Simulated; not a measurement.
# CH3ClFIn (SMILES [CH3][In]([F])[Cl]): PBE0/def2-SVP (core potential)

What is the vertical ionisation energy of CH3ClFIn at PBE0/def2-SVP (core potential)? 

Program for the calculation: unnamed code.

118 further runs of the same task are left out: 1 that didn't finish, 117 set aside as unsound or not needed. Runs told in other sessions of the task aren't counted.

## 1. Starting point

CH3ClFIn: 7 atoms, total charge 0, spin state singlet. SMILES: `[CH3][In]([F])[Cl]`. The shape is that of a PBE0-D4/def2-TZVP optimisation.

Bond lengths: C1–In2 2.122 Å, In2–F3 1.947 Å, In2–Cl4 2.316 Å, C1–H5 1.089 Å, C1–H6 1.090 Å, C1–H7 1.088 Å. Angles: C1–In2–F3 121.8°, C1–In2–Cl4 129.4°, F3–In2–Cl4 108.8°, In2–C1–H5 109.1°, In2–C1–H6 108.9°, In2–C1–H7 109.1°, H5–C1–H6 109.2°, H5–C1–H7 110.4°, H6–C1–H7 110.2°.

## 2. A single-point energy at PBE0/def2-SVP (core potential)

File in.yaml:

```yaml
crystal:
  periodic: [false, false, false]
  atoms:
    - {symbol: C, position_ang: [-0.390800, 0.951400, 0.427300]}
    - {symbol: In, position_ang: [0.391000, -0.846100, -0.384300]}
    - {symbol: F, position_ang: [2.306000, -1.125500, -0.600500]}
    - {symbol: Cl, position_ang: [-0.728400, -2.728700, -1.135500]}
    - {symbol: H, position_ang: [-1.112900, 1.373000, -0.270800]}
    - {symbol: H, position_ang: [-0.891300, 0.725700, 1.368500]}
    - {symbol: H, position_ang: [0.426300, 1.650400, 0.595200]}
basis:
  gaussian:
    orbitals: def2-SVP
output: {orbitals: {seedname: orbitals}}
hamiltonian:
  xc: pbe0
total_charge: 0
accuracy: high
```

Run with:

```console
dft run in.yaml --threads 1 --pin off --max-ram 3480MiB --events-out events.jsonl --progress --plain --runs-dir runs
```

Standard output:

```text
Warning: RAYON_NUM_THREADS=1 ignored (pool sized by the plan → 1); use --threads N
Functional definition: PBE0
  name "PBE0"
  parameter a = 0.25
  parameter kappa = 0.804
  parameter beta = 0.06672455060314922
  exchange = (1 - a)*pbe_x(kappa = kappa, mu = beta*pi^2/3) + a*exact_x
  correlation = pbe_c(beta = beta)
1981 factors; integrals over basis functions are off by at most 3.3e-9 eV
mean field evaluation 1: about -21479.3269 eV, gradient 5.7e1 eV
mean field evaluation 2: about -21468.6124 eV, gradient 9.4e1 eV
mean field evaluation 4: about -21486.2804 eV, gradient 4.0e0 eV
mean field evaluation 8: about -21486.4231 eV, gradient 3.5e-1 eV
mean field evaluation 16: about -21486.4235 eV, gradient 1.5e-5 eV
mean field -21486.42345837 eV, -789.6114980741 hartree, gradient 4.1e-8 eV, S^2 0.000000; 0 other end points of the search recorded, 0 dependent functions left out
reference -21486.42346184 eV, -789.6114982017 hartree; 28, 28 occupied and 59, 59 virtual orbitals, 1981 factors
Total energy: -21486.42346184 eV, -789.6114982017 hartree
```

Wall time 8.4 s (1 thread of Arm Neoverse V2, shared host); peak memory 0.31 GiB.

## 3. The doublet cation at the same level

File molecule.yaml:

```yaml
basis:
  gaussian:
    orbitals: def2-SVP
crystal:
  periodic: [false, false, false]
  atoms:
    - {symbol: C, position_ang: [-0.390800, 0.951400, 0.427300]}
    - {symbol: In, position_ang: [0.391000, -0.846100, -0.384300]}
    - {symbol: F, position_ang: [2.306000, -1.125500, -0.600500]}
    - {symbol: Cl, position_ang: [-0.728400, -2.728700, -1.135500]}
    - {symbol: H, position_ang: [-1.112900, 1.373000, -0.270800]}
    - {symbol: H, position_ang: [-0.891300, 0.725700, 1.368500]}
    - {symbol: H, position_ang: [0.426300, 1.650400, 0.595200]}
accuracy: high
hamiltonian:
  xc: {name: PBE0}
magnetization:
  spin_polarized: true
  initial_magnetization: 1
output:
  orbitals: {seedname: orbitals}
total_charge: 1
```

Run with:

```console
dft run molecule.yaml --threads 1 --pin off --max-ram 3480MiB --events-out events.jsonl --progress --plain --runs-dir runs
```

Standard output:

```text
Warning: RAYON_NUM_THREADS=1 ignored (pool sized by the plan → 1); use --threads N
Functional definition: PBE0
  name "PBE0"
  parameter a = 0.25
  parameter kappa = 0.804
  parameter beta = 0.06672455060314922
  exchange = (1 - a)*pbe_x(kappa = kappa, mu = beta*pi^2/3) + a*exact_x
  correlation = pbe_c(beta = beta)
1981 factors; integrals over basis functions are off by at most 3.3e-9 eV
mean field evaluation 1: about -21460.1624 eV, gradient 5.9e1 eV
mean field evaluation 2: about -21311.1505 eV, gradient 1.8e2 eV
mean field evaluation 4: about -21471.2534 eV, gradient 2.5e1 eV
mean field evaluation 8: about -21475.5148 eV, gradient 7.1e-1 eV
mean field evaluation 16: about -21475.6310 eV, gradient 2.8e-2 eV
mean field evaluation 32: about -21475.6310 eV, gradient 1.8e-6 eV
mean field evaluation 64: about -21473.9925 eV, gradient 1.4e1 eV
mean field -21475.63099810 eV, -789.2148824745 hartree, gradient 5.3e-8 eV, S^2 0.763692; 6 other end points of the search recorded, 0 dependent functions left out
reference -21475.63100168 eV, -789.2148826061 hartree; 28, 27 occupied and 59, 60 virtual orbitals, 1981 factors
Total energy: -21475.63100168 eV, -789.2148826061 hartree
```

Wall time 27 s (1 thread of Arm Neoverse V2, shared host); peak memory 0.46 GiB.

## 4. What came out

Level: PBE0/def2-SVP (core potential).

| quantity | value |
| --- | --- |
| singlet CH3ClFIn: total energy | -789.61150 Eh |
| singlet CH3ClFIn: HOMO energy | -8.58 eV |
| singlet CH3ClFIn: LUMO energy | -1.42 eV |
| singlet CH3ClFIn: HOMO–LUMO gap | 7.17 eV |
| doublet cation: total energy | -789.21488 Eh |
| doublet cation: HOMO energy (highest over α and β) | -14.82 eV |
| doublet cation: LUMO energy (lowest over α and β) | -12.94 eV |
| doublet cation: ⟨S²⟩ | 0.764 |
| vertical ionisation energy (to the doublet cation) | 10.792 eV |

What this shows: Removing an electron at fixed nuclei costs 10.79 eV (249 kcal/mol). −ε(HOMO) before ionisation, 8.58 eV, is 2.21 eV below this ionisation energy.
